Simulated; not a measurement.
# Selenium, beta-Sn type under RPBE: from relaxation to bulk modulus, part 2 of 2

The plan for selenium in the beta-Sn type structure: relax it, solve it on a dense k-mesh, then scale the cell to 7 volumes from 88 to 112 % of the relaxed one and try a fit of the equation of state. Spin polarisation is left out. The k-meshes are 12×12×8 for the relaxation; 21×21×11 for the dense run; 15×15×8 for the volumes.

DFT, RPBE, plane waves (420 eV) with PAW, scalar-relativistic. Earlier steps stand in the parts before.

**3. The energy on a finer k-mesh**

input.yaml reads:

```yaml
crystal:
  lattice:
    - [-4.3885480421, 4.0325857893, 1.4167441642]
    - [4.0325857893, -4.3885480421, 1.4167441642]
    - [3.5880382323, 3.5880382323, -2.0686896823]
  atoms:
    - { symbol: Se, position: [0.0804441957, 0.9195558043, 1.0] }
    - { symbol: Se, position: [0.6695558043, 0.3304441957, 0.5] }
hamiltonian:
  xc: rpbe
  pseudopotentials:
    kind: paw
    paw:
      Se: "pseudopotentials/Se.paw"
basis:
  ecutwfc: 420
  fft_grid_basis: typed
kpoints:
  mp_grid: { grid: [21, 21, 11], shift: [0, 0, 0] }
magnetization:
  spin_polarized: false
scf:
  occupations: { method: fermi_dirac, width: 0.1 }
output:
  write_density: true
  write_potential: true
  elf: true
  volumetric_format: npy
```

Standard output:

```text
Warning: RAYON_NUM_THREADS=2 ignored (pool sized by the plan → 2); use --threads N
Engine: dft, aarch64-unknown-linux-gnu
Pseudopotentials: kind: paw
Pseudopotential: Se, paw, valence charge 16, recommended cutoff 420 eV (normal), <dir>
Functional definition: RPBE
  parameter kappa = 0.804
  parameter beta = 0.06672455060314922
  exchange = rpbe_x(kappa = kappa, mu = beta*pi^2/3)
  correlation = pbe_c(beta = beta)
Crystal: 2 atoms, lattice volume = 79.414 Å³
Basis set: ecut = 420 eV, 1545 PW (Γ)
Bands: 20, of which v1, the nominal top of the filled ones, is band 16 counted from 1 (15 counted from 0)
Symmetry: 4 space group operations
Space group: C2/c (ITA 15), of the structure as read, at distance tolerance 4.3e-5 Å
k-points: 1276 of 4851
Non-local potential: Se, projectors of the file, l = 0: 2, l = 1: 2, l = 2: 3, l = 3: 1
PAW form: soft (Blöchl's): semilocal exchange-correlation on the pseudo side does not see the compensation charge
PAW frozen core: Se, regenerated for the run's functional, and the local potential with it (the file was generated under x = pbe(κ = 0.804, μ = 0.2195149727645171), c = pbe(β = 0.06672455060314922))
PAW one-centre angular grid: Se, 590 points (default); XC on 64 Gauss nodes
Initial density: superposition of atomic densities (neutral atoms: chi_scale 0, normalization atom), corrected by the library's trained network
Initial wavefunctions: pseudopotential atomic-orbital guess
Functional: x = rpbe, c = pbe(β = 0.06672455060314922)
SCF iter   1: F=—  HF=-10949.980368 eV  |F-HF|=—  |Δ(HF+E_count)|=         —  Δρ=2.21e-3  dr2=2.25e-3  ethr=1.77e-3  ⟨swp⟩=5.1  Hψ=117879  notcnv=0
preconditioner: auto → LDOS  [metal: Δε(μ)=0.028 eV  Ē_g=10.369 eV  σ=0.100 eV  W_gap=0.07  n_scr=14 (ndim 8)  ℏωp=14.4 eV  f_vac=0.377  D(μ)=0.75/eV (n_scr^D=2)  β→1.0]
SCF iter   2: F=—  HF=-10949.981080 eV  |F-HF|=—  |Δ(HF+E_count)|=   7.11e-4  Δρ=3.83e-4  dr2=1.24e-4  ethr=7.04e-6  ⟨swp⟩=3.0  Hψ=61267  notcnv=0
SCF iter   3: F=—  HF=-10949.981042 eV  |F-HF|=—  |Δ(HF+E_count)|=   3.73e-5  Δρ=1.03e-4  dr2=1.02e-5  ethr=3.87e-7  ⟨swp⟩=2.0  Hψ=46046  notcnv=0
SCF iter   4: F=—  HF=-10949.981024 eV  |F-HF|=—  |Δ(HF+E_count)|=   1.79e-5  Δρ=4.84e-5  dr2=1.55e-6  ethr=3.20e-8  ⟨swp⟩=2.0  Hψ=46071  notcnv=0
iter 5 did not close the SCF: its close was put off for the readings that it lacked (scf_convergence_deferred on its scf_iter line)
SCF iter   5: F=-10949.981024 eV  HF=-10949.981024 eV  |F-HF|=3.16e-8  |Δ(HF+E_count)|=   3.50e-8  Δρ=1.03e-5  dr2=6.08e-8  ethr=4.83e-9  ⟨swp⟩=2.0  Hψ=33200  notcnv=0
SCF iter   6: F=-10949.981024 eV  HF=-10949.981024 eV  |F-HF|=4.77e-10  |Δ(HF+E_count)|=   5.30e-8  Δρ=1.68e-6  dr2=3.22e-9  ethr=1.90e-10  ⟨swp⟩=1.1  Hψ=75699  notcnv=0
SCF 1 converged in 6 iterations: F = -10949.981024 eV  dr2 = 3.22e-9
SCF converged after 6 iterations
Free energy (F): -10949.981024 eV
Harris-Foulkes:  -10949.981024 eV  (|F-HF|=4.77e-10)
Internal energy: -10949.955915 eV  (E = F + TS)
E sigma→0 (E₀):  -10949.968470 eV
Entropy (-TS):   -0.025110 eV (-12.555 meV/atom)
Fermi energy:    3.322323 eV
--- Per-component energies (eV) ---
  E_band       = -933.831916
  E_kinetic    = 232.139785
  E_local      = -6918.677827  (includes V_loc(G=0)·N_el)
  E_nonlocal   = -1191.751682
  E_hartree    = 3349.701432
  E_xc         = -206.657337
  E_vxc        = -193.238521  (∫ρ·V_xc dr)
  E_paw        = -3835.229476  (= ΣΔE_a)
  E_vpaw       = 438.293448  (= ΣTr[D̂ρ^β])
  E_aug_tail   = -0.001176  (compensation charges beyond the density's cutoff)
  E_ewald      = -2378.930435
  E_core_change = -0.549198  (= ΣΔE_core)
  E_smearing   = -0.025110  (= −TS)
  E_closure    = 0.000000  (closes the sum)
  Σ components = -10949.981024   (vs F -10949.981024, Δ=0.00e0)
--- Band table (eV; the first three rows and the last of 1276) ---
  k-point 0: bands = ["-45.0459", "-45.0209", "-45.0085", "-45.0039", "-44.9102", "-44.8865", "-44.8238", "-44.8217", "-44.8078", "-44.8029", "-12.0757", "-8.4199", "-2.7224", "0.4075", "1.2427", "4.7845", "5.0848", "7.2458", "7.4709", "11.4053"]
  k-point 1: bands = ["-45.0454", "-45.0206", "-45.0096", "-45.0043", "-44.9094", "-44.8868", "-44.8238", "-44.8218", "-44.8076", "-44.8030", "-12.0278", "-8.5552", "-2.6224", "0.5771", "1.1361", "4.8222", "5.0176", "7.1786", "7.6882", "10.7642"]
  k-point 2: bands = ["-45.0438", "-45.0196", "-45.0127", "-45.0053", "-44.9072", "-44.8877", "-44.8236", "-44.8219", "-44.8072", "-44.8031", "-11.8850", "-8.9143", "-2.3608", "0.8368", "1.0708", "4.8906", "4.9503", "6.9891", "8.1689", "9.8625"]
  k-point 1275: bands = ["-45.0332", "-45.0281", "-45.0138", "-45.0113", "-44.8970", "-44.8939", "-44.8228", "-44.8225", "-44.8051", "-44.8044", "-10.9190", "-10.4488", "-1.2225", "-0.7164", "3.7476", "4.6285", "5.6790", "6.0192", "9.2758", "9.3378"]
```

Wall time 37 s (2 threads of an Arm CPU, shared host); peak memory 1.5 GiB.

The maps below are laid out on this run's own conventional cell (a, b, c = 2.878, 11.909, 4.634 Å).

Density in a lattice plane of the grid's cell (edges 11.91 and 4.63 Å, at 0.000 of the third edge), which holds Se.

Ten even steps from '0' (0.00 e/Å³) to '9' (44.35 e/Å³):
```
000000000000000000000000
000000000000000000000000
000000000000000000000000
000000000000000000029100
000000000000000000000000
000000000000000000000000
000000000000000000000000
000000000000000000000192
```
Columns run along the first of these edges and rows up along the second, over one cell in 24 and 8 even steps from the bottom left corner. Atoms in the plane (fractional): Se at (0.92, 0.00), Se at (0.83, 0.50).

ELF in the same plane.

Ten even steps from ' ' (0.00) to '@' (0.91):
```
@@%%==            ::::::..            --##%%**%%
==--                              --==++++**++++
            ..::::::            ==%%@@%%**%%##--
..          ..--==--..          **@@@@##..##@@**
            ..::::::            ==%%@@%%**%%##--
==--                              --==++++**++++
@@%%==            ::::::..            --##%%**%%
@@@@**          ..--==--..          ..**@@##..##
```
Columns run along the first of these edges and rows up along the second, over one cell in 24 and 8 even steps from the bottom left corner. Atoms in the plane (fractional): Se at (0.92, 0.00), Se at (0.83, 0.50).

Both are smooth fields of the valence electrons: close to the nuclei they are not physical.

Outside the cores ELF peaks at 0.91 beside Se, off the lines to its neighbours, 1.0 Å from Se.

**4. At 88 % of the relaxed volume**

input.yaml reads:

```yaml
crystal:
  lattice:
    - [-4.2054752466, 3.8643623252, 1.3576432241]
    - [3.8643623252, -4.2054752466, 1.3576432241]
    - [3.4383595268, 3.4383595268, -1.9823921643]
  atoms:
    - { symbol: Se, position: [0.0804441957, 0.9195558043, 1.0] }
    - { symbol: Se, position: [0.6695558043, 0.3304441957, 0.5] }
hamiltonian:
  xc: rpbe
  pseudopotentials:
    kind: paw
    paw:
      Se: "pseudopotentials/Se.paw"
basis:
  ecutwfc: 420
  fft_grid_basis: typed
kpoints:
  mp_grid: { grid: [15, 15, 8], shift: [0, 0, 0] }
magnetization:
  spin_polarized: false
scf:
  occupations: { method: fermi_dirac, width: 0.1 }
  lower_state_search: "off"
output:
  stress: true
```

Standard output (excerpt; [...] marks lines left out):

```text
Warning: RAYON_NUM_THREADS=2 ignored (pool sized by the plan → 2); use --threads N
[...]
[... 3 set-up lines as earlier in the session ...]
[...]
Crystal: 2 atoms, lattice volume = 69.884 Å³
Basis set: ecut = 420 eV, 1361 PW (Γ)
Bands: 20, of which v1, the nominal top of the filled ones, is band 16 counted from 1 (15 counted from 0)
[... 1 set-up line as earlier in the session ...]
Space group: C2/c (ITA 15), of the structure as read, at distance tolerance 4.1e-5 Å
k-points: 488 of 1800
[...]
SCF iter   1: F=—  HF=-10949.834233 eV  |F-HF|=—  |Δ(HF+E_count)|=         —  Δρ=2.46e-3  dr2=3.31e-3  ethr=1.77e-3  ⟨swp⟩=5.2  Hψ=45606  notcnv=0
[...]
SCF iter   6: F=-10949.835378 eV  HF=-10949.835378 eV  |F-HF|=1.25e-8  |Δ(HF+E_count)|=   5.36e-7  Δρ=7.35e-6  dr2=3.28e-8  ethr=3.13e-10  ⟨swp⟩=5.0  Hψ=37519  notcnv=0
[...]
SCF converged after 6 iterations
Free energy (F): -10949.835378 eV
[...]
E sigma→0 (E₀):  -10949.826806 eV
Entropy (-TS):   -0.017143 eV (-8.571 meV/atom)
Fermi energy:    4.755895 eV
[...]
--- Stress (GPa, compression-positive) ---
        5.109847       3.691942       0.315150
        3.691942       5.109847       0.315150
        0.315150       0.315150       6.589311
  P = ⅓ Tr σ = 5.6030 GPa (56.030 kbar)
```

It took 14 s on 2 threads of an Arm CPU, shared host; peak memory 0.72 GiB.

**5. At 92 % of the relaxed volume**

Changes to input.yaml since step 4:

```diff
@@ -2,5 +2,5 @@
   lattice:
-    - [-4.2054752466, 3.8643623252, 1.3576432241]
-    - [3.8643623252, -4.2054752466, 1.3576432241]
-    - [3.4383595268, 3.4383595268, -1.9823921643]
+    - [-4.2682527891, 3.9220478794, 1.3779095437]
+    - [3.9220478794, -4.2682527891, 1.3779095437]
+    - [3.4896858927, 3.4896858927, -2.0119844699]
   atoms:
```

Standard output (excerpt; [...] marks lines left out):

```text
Warning: RAYON_NUM_THREADS=2 ignored (pool sized by the plan → 2); use --threads N
[...]
[... 3 set-up lines as earlier in the session ...]
[...]
Crystal: 2 atoms, lattice volume = 73.061 Å³
Basis set: ecut = 420 eV, 1421 PW (Γ)
Bands: 20, of which v1, the nominal top of the filled ones, is band 16 counted from 1 (15 counted from 0)
[... 1 set-up line as earlier in the session ...]
Space group: C2/c (ITA 15), of the structure as read, at distance tolerance 4.2e-5 Å
k-points: 488 of 1800
[...]
SCF iter   1: F=—  HF=-10949.921658 eV  |F-HF|=—  |Δ(HF+E_count)|=         —  Δρ=2.33e-3  dr2=2.75e-3  ethr=1.77e-3  ⟨swp⟩=5.2  Hψ=45429  notcnv=0
[...]
SCF iter   6: F=-10949.922643 eV  HF=-10949.922643 eV  |F-HF|=3.31e-9  |Δ(HF+E_count)|=   5.16e-8  Δρ=2.01e-6  dr2=4.52e-9  ethr=1.71e-10  ⟨swp⟩=4.1  Hψ=35285  notcnv=0
[...]
SCF converged after 6 iterations
Free energy (F): -10949.922643 eV
[...]
E sigma→0 (E₀):  -10949.913084 eV
Entropy (-TS):   -0.019118 eV (-9.559 meV/atom)
Fermi energy:    4.228799 eV
[...]
--- Stress (GPa, compression-positive) ---
        2.958311       2.181072       0.198845
        2.181072       2.958311       0.198845
        0.198845       0.198845       3.941317
  P = ⅓ Tr σ = 3.2860 GPa (32.860 kbar)
```

It took 14 s on 2 threads of an Arm CPU, shared host; peak memory 0.74 GiB.

**6. At 96 % of the relaxed volume**

Changes to input.yaml since step 5:

```diff
@@ -2,5 +2,5 @@
   lattice:
-    - [-4.2682527891, 3.9220478794, 1.3779095437]
-    - [3.9220478794, -4.2682527891, 1.3779095437]
-    - [3.4896858927, 3.4896858927, -2.0119844699]
+    - [-4.3292360681, 3.9780847057, 1.3975966256]
+    - [3.9780847057, -4.3292360681, 1.3975966256]
+    - [3.5395452846, 3.5395452846, -2.040730989]
   atoms:
```

Standard output (excerpt; [...] marks lines left out):

```text
Warning: RAYON_NUM_THREADS=2 ignored (pool sized by the plan → 2); use --threads N
[...]
[... 3 set-up lines as earlier in the session ...]
[...]
Crystal: 2 atoms, lattice volume = 76.237 Å³
Basis set: ecut = 420 eV, 1501 PW (Γ)
Bands: 20, of which v1, the nominal top of the filled ones, is band 16 counted from 1 (15 counted from 0)
[... 2 set-up lines as earlier in the session ...]
k-points: 488 of 1800
[...]
SCF iter   1: F=—  HF=-10949.967833 eV  |F-HF|=—  |Δ(HF+E_count)|=         —  Δρ=2.21e-3  dr2=2.35e-3  ethr=1.77e-3  ⟨swp⟩=5.1  Hψ=45247  notcnv=0
[...]
SCF iter   6: F=-10949.968730 eV  HF=-10949.968730 eV  |F-HF|=4.31e-9  |Δ(HF+E_count)|=   3.92e-8  Δρ=2.51e-6  dr2=7.46e-9  ethr=1.84e-10  ⟨swp⟩=4.0  Hψ=35194  notcnv=0
[...]
SCF converged after 6 iterations
Free energy (F): -10949.968730 eV
[...]
E sigma→0 (E₀):  -10949.958151 eV
Entropy (-TS):   -0.021158 eV (-10.579 meV/atom)
Fermi energy:    3.746234 eV
[...]
--- Stress (GPa, compression-positive) ---
        1.226356       0.964036       0.101371
        0.964036       1.226356       0.101371
        0.101371       0.101371       1.841933
  P = ⅓ Tr σ = 1.4315 GPa (14.315 kbar)
```

Run time: 13 s. Hardware: 2 threads of an Arm CPU, shared host; peak memory 0.78 GiB.

**7. At 100 % of the relaxed volume**

Changes to input.yaml since step 6:

```diff
@@ -2,5 +2,5 @@
   lattice:
-    - [-4.3292360681, 3.9780847057, 1.3975966256]
-    - [3.9780847057, -4.3292360681, 1.3975966256]
-    - [3.5395452846, 3.5395452846, -2.040730989]
+    - [-4.3885480421, 4.0325857893, 1.4167441642]
+    - [4.0325857893, -4.3885480421, 1.4167441642]
+    - [3.5880382323, 3.5880382323, -2.0686896823]
   atoms:
```

Standard output (excerpt; [...] marks lines left out):

```text
Warning: RAYON_NUM_THREADS=2 ignored (pool sized by the plan → 2); use --threads N
[...]
[... 3 set-up lines as earlier in the session ...]
[...]
Crystal: 2 atoms, lattice volume = 79.414 Å³
Basis set: ecut = 420 eV, 1545 PW (Γ)
Bands: 20, of which v1, the nominal top of the filled ones, is band 16 counted from 1 (15 counted from 0)
[... 2 set-up lines as earlier in the session ...]
k-points: 488 of 1800
[...]
SCF iter   1: F=—  HF=-10949.981114 eV  |F-HF|=—  |Δ(HF+E_count)|=         —  Δρ=2.12e-3  dr2=2.07e-3  ethr=1.77e-3  ⟨swp⟩=5.1  Hψ=45120  notcnv=0
[...]
SCF iter   6: F=-10949.981835 eV  HF=-10949.981835 eV  |F-HF|=5.01e-9  |Δ(HF+E_count)|=   3.88e-8  Δρ=2.73e-6  dr2=9.22e-9  ethr=2.13e-10  ⟨swp⟩=4.0  Hψ=35215  notcnv=0
[...]
SCF converged after 6 iterations
Free energy (F): -10949.981835 eV
[...]
E sigma→0 (E₀):  -10949.970235 eV
Entropy (-TS):   -0.023199 eV (-11.600 meV/atom)
Fermi energy:    3.303014 eV
[...]
--- Stress (GPa, compression-positive) ---
       -0.170450      -0.017059       0.019805
       -0.017059      -0.170450       0.019805
        0.019805       0.019805       0.175944
  P = ⅓ Tr σ = -0.0550 GPa (-0.550 kbar)
```

Wall time 14 s (2 threads of an Arm CPU, shared host); peak memory 0.79 GiB.

**8. At 104 % of the relaxed volume**

Changes to input.yaml since step 7:

```diff
@@ -2,5 +2,5 @@
   lattice:
-    - [-4.3885480421, 4.0325857893, 1.4167441642]
-    - [4.0325857893, -4.3885480421, 1.4167441642]
-    - [3.5880382323, 3.5880382323, -2.0686896823]
+    - [-4.446298718, 4.0856522141, 1.4353876727]
+    - [4.0856522141, -4.446298718, 1.4353876727]
+    - [3.6352546763, 3.6352546763, -2.0959124052]
   atoms:
```

Standard output (excerpt; [...] marks lines left out):

```text
Warning: RAYON_NUM_THREADS=2 ignored (pool sized by the plan → 2); use --threads N
[...]
[... 3 set-up lines as earlier in the session ...]
[...]
Crystal: 2 atoms, lattice volume = 82.590 Å³
Basis set: ecut = 420 eV, 1619 PW (Γ)
Bands: 20, of which v1, the nominal top of the filled ones, is band 16 counted from 1 (15 counted from 0)
[... 1 set-up line as earlier in the session ...]
Space group: C2/c (ITA 15), of the structure as read, at distance tolerance 4.4e-5 Å
k-points: 488 of 1800
[...]
SCF iter   1: F=—  HF=-10949.967895 eV  |F-HF|=—  |Δ(HF+E_count)|=         —  Δρ=2.02e-3  dr2=1.85e-3  ethr=1.77e-3  ⟨swp⟩=5.1  Hψ=44975  notcnv=0
[...]
SCF iter   6: F=-10949.968498 eV  HF=-10949.968498 eV  |F-HF|=5.47e-9  |Δ(HF+E_count)|=   7.25e-8  Δρ=2.73e-6  dr2=9.20e-9  ethr=2.32e-10  ⟨swp⟩=4.0  Hψ=35241  notcnv=0
[...]
SCF converged after 6 iterations
Free energy (F): -10949.968498 eV
[...]
E sigma→0 (E₀):  -10949.955892 eV
Entropy (-TS):   -0.025214 eV (-12.607 meV/atom)
Fermi energy:    2.894688 eV
[...]
--- Stress (GPa, compression-positive) ---
       -1.296813      -0.808127      -0.048573
       -0.808127      -1.296813      -0.048573
       -0.048573      -0.048573      -1.145473
  P = ⅓ Tr σ = -1.2464 GPa (-12.464 kbar)
```

Run time: 14 s. Hardware: 2 threads of an Arm CPU, shared host; peak memory 0.81 GiB.

**9. At 108 % of the relaxed volume**

Changes to input.yaml since step 8:

```diff
@@ -2,5 +2,5 @@
   lattice:
-    - [-4.446298718, 4.0856522141, 1.4353876727]
-    - [4.0856522141, -4.446298718, 1.4353876727]
-    - [3.6352546763, 3.6352546763, -2.0959124052]
+    - [-4.5025869557, 4.1373748215, 1.453559066]
+    - [4.1373748215, -4.5025869557, 1.453559066]
+    - [3.6812754437, 3.6812754437, -2.1224457587]
   atoms:
```

Standard output (excerpt; [...] marks lines left out):

```text
Warning: RAYON_NUM_THREADS=2 ignored (pool sized by the plan → 2); use --threads N
[...]
[... 3 set-up lines as earlier in the session ...]
[...]
Crystal: 2 atoms, lattice volume = 85.767 Å³
Basis set: ecut = 420 eV, 1655 PW (Γ)
Bands: 20, of which v1, the nominal top of the filled ones, is band 16 counted from 1 (15 counted from 0)
[... 2 set-up lines as earlier in the session ...]
k-points: 488 of 1800
[...]
SCF iter   1: F=—  HF=-10949.933499 eV  |F-HF|=—  |Δ(HF+E_count)|=         —  Δρ=1.92e-3  dr2=1.69e-3  ethr=1.77e-3  ⟨swp⟩=5.1  Hψ=44877  notcnv=0
[...]
SCF iter   6: F=-10949.933986 eV  HF=-10949.933986 eV  |F-HF|=6.45e-9  |Δ(HF+E_count)|=   1.61e-7  Δρ=2.49e-6  dr2=7.12e-9  ethr=2.45e-10  ⟨swp⟩=4.0  Hψ=35370  notcnv=0
[...]
SCF converged after 6 iterations
Free energy (F): -10949.933986 eV
[...]
E sigma→0 (E₀):  -10949.920389 eV
Entropy (-TS):   -0.027195 eV (-13.597 meV/atom)
Fermi energy:    2.517439 eV
[...]
--- Stress (GPa, compression-positive) ---
       -2.203853      -1.444990      -0.106004
       -1.444990      -2.203853      -0.106004
       -0.106004      -0.106004      -2.191277
  P = ⅓ Tr σ = -2.1997 GPa (-21.997 kbar)
```

Wall time 15 s (2 threads of an Arm CPU, shared host); peak memory 0.83 GiB.

**10. At 112 % of the relaxed volume**

Changes to input.yaml since step 9:

```diff
@@ -2,5 +2,5 @@
   lattice:
-    - [-4.5025869557, 4.1373748215, 1.453559066]
-    - [4.1373748215, -4.5025869557, 1.453559066]
-    - [3.6812754437, 3.6812754437, -2.1224457587]
+    - [-4.5575019649, 4.1878355852, 1.4712871433]
+    - [4.1878355852, -4.5575019649, 1.4712871433]
+    - [3.7261734716, 3.7261734716, -2.1483317947]
   atoms:
```

Standard output (excerpt; [...] marks lines left out):

```text
Warning: RAYON_NUM_THREADS=2 ignored (pool sized by the plan → 2); use --threads N
[...]
[... 3 set-up lines as earlier in the session ...]
[...]
Crystal: 2 atoms, lattice volume = 88.943 Å³
Basis set: ecut = 420 eV, 1725 PW (Γ)
Bands: 20, of which v1, the nominal top of the filled ones, is band 16 counted from 1 (15 counted from 0)
[... 1 set-up line as earlier in the session ...]
Space group: C2/c (ITA 15), of the structure as read, at distance tolerance 4.5e-5 Å
k-points: 488 of 1800
[...]
SCF iter   1: F=—  HF=-10949.882131 eV  |F-HF|=—  |Δ(HF+E_count)|=         —  Δρ=1.86e-3  dr2=1.59e-3  ethr=1.77e-3  ⟨swp⟩=5.1  Hψ=44718  notcnv=0
[...]
SCF iter   6: F=-10949.882552 eV  HF=-10949.882552 eV  |F-HF|=6.77e-9  |Δ(HF+E_count)|=   2.06e-7  Δρ=2.23e-6  dr2=5.13e-9  ethr=2.37e-10  ⟨swp⟩=4.1  Hψ=35609  notcnv=0
[...]
SCF converged after 6 iterations
Free energy (F): -10949.882552 eV
[...]
E sigma→0 (E₀):  -10949.867976 eV
Entropy (-TS):   -0.029151 eV (-14.576 meV/atom)
Fermi energy:    2.167956 eV
[...]
--- Stress (GPa, compression-positive) ---
       -2.932116      -1.956105      -0.154323
       -1.956105      -2.932116      -0.154323
       -0.154323      -0.154323      -3.015456
  P = ⅓ Tr σ = -2.9599 GPa (-29.599 kbar)
```

It took 16 s on 2 threads of an Arm CPU, shared host; peak memory 0.85 GiB.

**11. The equation of state**

The cell was scaled evenly, with its shape and the fractional positions fixed.

| V (Å³/atom) | E − E₀ (meV/atom) | P from the stress (GPa) | P from the fit (GPa) |
| --- | --- | --- | --- |
| 34.942 | 71.7 | 5.60 | 5.56 |
| 36.530 | 28.6 | 3.29 | 3.23 |
| 38.119 | 6.1 | 1.43 | 1.38 |
| 39.707 | 0.0 | -0.05 | -0.11 |
| 41.295 | 7.2 | -1.25 | -1.30 |
| 42.883 | 25.0 | -2.20 | -2.25 |
| 44.472 | 51.2 | -2.96 | -3.01 |

Fit (Birch-Murnaghan, third order): V₀ = 39.581 Å³/atom, B₀ = 34 GPa, B₀′ = 4.5, largest residual 0.01 meV/atom.

**12. Results**

The summary covers parts 1 to 2.

```
                            quantity                                               value
      space group (spins left aside)                                       C2/c (No. 15)
                   conventional cell  a = 2.878 Å, b = 11.909 Å, c = 4.634 Å, β = 90.58°
                              volume                                      39.707 Å³/atom
                   shortest distance                                             2.549 Å
                     gap on the mesh                        none (levels filled in part)
relative to trigonal (grey) selenium                                       +224 meV/atom
       highest ELF outside the cores                  0.91, 0.96 Å from the nearest atom
                         V₀, B₀, B₀′                         39.581 Å³/atom, 34 GPa, 4.5
```

What this shows: The relaxation enlarged the cell by 73.4 % in volume. The cell has left its prototype: it ends as C2/c. What follows belongs to that structure, not to the type named at the start. The mesh has less symmetry than the lattice, which may have let the distortion in. It lies 224 meV/atom above the element's reference form at the same level (trigonal (grey) selenium, from a run of its own). Levels at the Fermi energy are filled in part, as in a metal. B₀ comes out at 34 GPa; letting shape and positions relax at each volume could only lower it.
